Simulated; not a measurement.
# AlInSb2: the cost of one run

Program: an electronic-structure code. Level of theory: DFT r2SCAN, scalar-relativistic, plane waves, PAW. These are calculated values, not measurements.

## (1) The system as given

It takes space group P-4m2 (No. 115, tetragonal). The conventional cell has a = 4.506 Å, b = 4.506 Å, c = 6.349 Å, α = 90.00°, β = 90.00°, γ = 90.00°. Al (site symmetry -4m2) is surrounded by 4 Sb at 2.70 Å. In (site symmetry -4m2) has 4 Sb at 2.82 Å in its first shell of neighbours. Around Sb (site symmetry 2mm) lie 2 Al at 2.70 Å and 2 In at 2.82 Å.

As a file:

```cif
data_structure
_symmetry_space_group_name_H-M 'P 1'
_symmetry_Int_Tables_number 1
_cell_length_a 4.5062
_cell_length_b 4.5062
_cell_length_c 6.3488
_cell_angle_alpha 90.000
_cell_angle_beta 90.000
_cell_angle_gamma 90.000
_cell_volume 128.92
loop_
_atom_site_label
_atom_site_type_symbol
_atom_site_fract_x
_atom_site_fract_y
_atom_site_fract_z
_atom_site_occupancy
Al1 Al 0.00000 0.00000 0.00000 1
In1 In 0.50000 0.50000 0.50000 1
Sb1 Sb 0.00000 0.50000 0.23337 1
Sb2 Sb 0.50000 0.00000 0.76663 1
```

It goes back to an entry of the Materials Project, which need not be the stable form.

No relaxation comes first: the listed cell is the starting point.

## (2) The reference cell

Reference values: F = -19151.4705 eV; pressure -0.11 GPa; largest force 0.022 eV/Å; gap on the mesh 0.94 eV. It was computed beforehand with the settings of the runs below.

## (3) Next: one atom moved over a plane

Atom 2 (In) is moved by p along (1.000, 0.000, 0.000) and q along (0.000, 1.000, 0.000) (Å), all else fixed; its images in the other cells move with it. Points alike by symmetry are run once.

## (4) Point p = -0.450, q = -0.450

Contents of input.yaml:

```yaml
crystal:
  lattice:
    - [4.50616554, 0.0, 0.0]
    - [0.0, 4.50616554, 0.0]
    - [0.0, 0.0, 6.34882299]
  atoms:
    - { symbol: Al, position: [0.0, 0.0, 0.0] }
    - { symbol: In, position: [0.4001368245, 0.4001368245, 0.5] }
    - { symbol: Sb, position: [0.0, 0.5, 0.23336537] }
    - { symbol: Sb, position: [0.5, 0.0, 0.76663463] }
basis:
  ecutwfc: 500
kpoints:
  mp_grid: { grid: [6, 6, 4] }
hamiltonian:
  xc: r2scan
scf:
  occupations: { method: gaussian, width: 0.05 }
output:
  forces: true
  stress: true
  eigenvalues: true
```

Launch:

```console
$ dft run input.yaml --threads 1 --pin off --max-ram 2560MiB --backend cpu --events-out ev --progress --plain --runs-dir out
```

Q: Estimate wall time and peak memory on 1 thread of Intel Xeon Platinum 8259CL at 2.50GHz (Skylake/Cascade Lake), shared host.

About 43 s, with a peak of 0.71 GiB.
